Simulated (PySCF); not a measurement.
# One shape, several levels: singlet [SiCl3]+

We compute a comparison of 4 runs (B2PLYP/STO-6G, M06-2X/STO-6G, wB97X-V/STO-6G, NEVPT2(2,2)/STO-6G) of singlet [SiCl3]+. The job is set up through a Python script.

Program for the calculation: PySCF 2.14.0.

7 further runs of the same task are left out: 3 that didn't finish, 4 set aside as unsound or not needed.

## (1) The structure to begin with

[SiCl3]+ has 4 atoms, charge +1, and is taken as a singlet. As SMILES of the parent species, `Cl[Si](Cl)Cl`. The shape is that of a PBE0-D4/def2-TZVP optimisation. That shape belongs to the parent species and isn't relaxed for this state.

Bond lengths: Cl1–Si2 2.043 Å, Si2–Cl3 2.043 Å, Si2–Cl4 2.043 Å. Angles: Cl1–Si2–Cl3 109.4°, Cl1–Si2–Cl4 109.4°, Cl3–Si2–Cl4 109.5°.

## (2) A single-point energy at B2PLYP/STO-6G (run 1)

Input file input.xyz:

```xyz
4

Cl    -1.524800    -0.591600     1.030100
Si     0.116100     0.389400     0.310600
Cl     1.694700    -0.903800     0.219000
Cl    -0.286000     1.105900    -1.559700
```

Input file input.py:

```python
from pyscf import gto, dft, mp

mol = gto.M(
    atom='input.xyz',
    verbose=3,
    charge=1,
    max_memory=1860,
    basis='sto-6g',
)

calc0 = dft.RKS(mol)
calc0.xc = '0.53*HF + 0.47*B88, 0.73*LYP'
calc0.conv_tol = 1e-10
calc0.grids.level = 5
calc0.kernel()
if not calc0.converged:
    calc0 = calc0.newton().run(calc0.mo_coeff, calc0.mo_occ)

pt = mp.MP2(calc0, frozen=20).run()
etot = calc0.e_tot + 0.27 * pt.e_corr
print('PT2 part  %.8f' % (0.27 * pt.e_corr))
print(f'total energy: {etot:.8f} hartree')
```

On the command line:

```
$ OMP_NUM_THREADS=1 python input.py
```

The log of the run:

```text
converged SCF energy = -1663.41476902171
E(RMP2) = -1663.52282811856  E_corr = -0.108059096856653
E(SCS-RMP2) = -1663.5244278209  E_corr = -0.109658799188034
PT2 part  -0.02917596
total energy: -1663.44394498 hartree
```

Wall time 6.3 s (1 thread of Arm Neoverse V2, shared host); peak memory 0.27 GiB.

## (3) The energy at M06-2X/STO-6G (run 2)

Input file input.py:

```python
from pyscf import gto, dft

mol = gto.M(
    atom='Cl -1.524800 -0.591600 1.030100; Si 0.116100 0.389400 0.310600; Cl 1.694700 -0.903800 0.219000; Cl -0.286000 1.105900 -1.559700',
    verbose=3,
    max_memory=1860,
    charge=1,
    basis='sto-6g',
)

mf = dft.RKS(mol)
mf.xc = 'm06-2x'
mf.conv_tol = 1e-10
mf.grids.level = 5
mf.kernel()
if not mf.converged:
    mf = mf.newton().run(mf.mo_coeff, mf.mo_occ)

energy = mf.e_tot
print(f'total energy: {energy:.8f} hartree')
```

On the command line:

```
$ OMP_NUM_THREADS=1 python input.py
```

The log of the run:

```text
converged SCF energy = -1663.95566039413
total energy: -1663.95566039 hartree
```

Wall time 7.8 s (1 thread of Arm Neoverse V2, shared host); peak memory 0.27 GiB.

Run 3 isn't shown in full; the table further down has it.

## (4) A single-point energy at NEVPT2(2,2)/STO-6G (run 4)

Input file job.py:

```python
import numpy
from pyscf import gto, scf, mp, mcscf, mrpt

molecule = gto.M(
    atom='''
Cl  -1.524800  -0.591600   1.030100
Si   0.116100   0.389400   0.310600
Cl   1.694700  -0.903800   0.219000
Cl  -0.286000   1.105900  -1.559700
''',
    charge=1,
    max_memory=1860,
    spin=0,
    basis='sto-6g',
    verbose=4,
)

calc0 = scf.RHF(molecule)
calc0.conv_tol = 1e-10
calc0.kernel()
if not calc0.converged:
    calc0 = calc0.newton().run(calc0.mo_coeff, calc0.mo_occ)

pt = mp.MP2(scf.addons.convert_to_uhf(calc0)).run()
noons, natorbs = mcscf.addons.make_natural_orbitals(pt)
print('natural occupations', numpy.round(noons[:40], 4))
cas = mcscf.CASSCF(calc0, 2, 2)
cas.fix_spin_(ss=0.0)
cas.natorb = True
cas.kernel(natorbs)
e_pt2 = mrpt.NEVPT(cas).kernel()
e_final = cas.e_tot + e_pt2
print('E(%s) = %.9f' % ('NEVPT2', e_final))
```

On the command line:

```
$ OMP_NUM_THREADS=1 python job.py
```

The log of the run:

```text
PySCF version 2.14.0

[... 56 lines left out ...]
converged SCF energy = -1661.66277839604
[... 34 lines left out ...]
sorting_mo_energy = False
[... 36 lines left out ...]
1-step CASSCF converged in  11 macro (181 JK  38 micro) steps
[... 2 lines left out ...]
Natural orbital (expansion on meta-Lowdin AOs) in CAS space
[... 11 lines left out ...]
CASSCF energy = -1661.67828927267
[... 2 lines left out ...]
******** <class 'pyscf.mrpt.nevpt2.NEVPT'> ********
NEVPT2 (1e+1e, 2o), ncore = 31, nvir = 3
root = 0
Natural occ [1.95676905 0.04323095]
Natural orbital (expansion on meta-Lowdin AOs) in CAS space
               #1        #2
0 Cl 1s          0.00005   0.00007
0 Cl 2s          0.00051  -0.00544
0 Cl 3s          0.14804   0.10909
[... 32 lines of this table left out ...]
3 Cl 3pz         0.09375   0.21292
<CAS-nat-orb|mo-hf>  32     24      -0.44575473
<CAS-nat-orb|mo-hf>  32     26       0.57846676
<CAS-nat-orb|mo-hf>  32     29       0.52405378
<CAS-nat-orb|mo-hf>  33     33      -0.78702600
<CAS-nat-orb|mo-hf>  33     35       0.55368382
Sr    (-1)',   E = 0.00000000000350
Si    (+1)',   E = -0.00000000000540
Sijrs (0)  ,   E = -0.03547026410240
Sijr  (+1) ,   E = -0.00982183152329
Srsi  (-1) ,   E = -0.00182339305523
Srs   (-2) ,   E = -0.00028061469699
Sij   (+2) ,   E = -0.00155380635021
Sir   (0)' ,   E = -0.01046851351374
Nevpt2 Energy = -0.059418423243764
E(NEVPT2) = -1661.737707696
```

Run time: 2.5 s. Hardware: 1 thread of Arm Neoverse V2, shared host; peak memory 0.12 GiB.

## (5) All runs side by side

```csv
run,level,frozen core orbitals,nlc grid,energy (Eh),HOMO energy (eV),LUMO energy (eV),HOMO–LUMO gap (eV),wall time
1,B2PLYP/STO-6G,20,–,-1663.443945,-16.05,-9.62,6.44,6.3 s
2,M06-2X/STO-6G,–,–,-1663.955660,-16.14,-10.11,6.03,7.8 s
3,wB97X-V/STO-6G,–,1,-1663.883163,-17.25,-8.81,8.44,37 s
4,"NEVPT2(2,2)/STO-6G",–,–,-1661.737708,-18.32,-7.52,10.81,2.5 s
```

## (6) Summary of results

```
                                    quantity           value
                         run 4: total energy  -1661.73771 Eh
  run 4: HOMO energy (Hartree–Fock orbitals)       -18.32 eV
  run 4: LUMO energy (Hartree–Fock orbitals)        -7.52 eV
run 4: HOMO–LUMO gap (Hartree–Fock orbitals)        10.81 eV
```

In words: Over runs 1, 2, 3 the HOMO–LUMO gap runs from 6.03 eV (M06-2X/STO-6G) to 8.44 eV (wB97X-V/STO-6G). Totals of different functionals can't be ranked against each other. In runs 1, 2, 3, 4 the basis is minimal, so the values are rough. All runs together took 54 s, the longest 37 s.
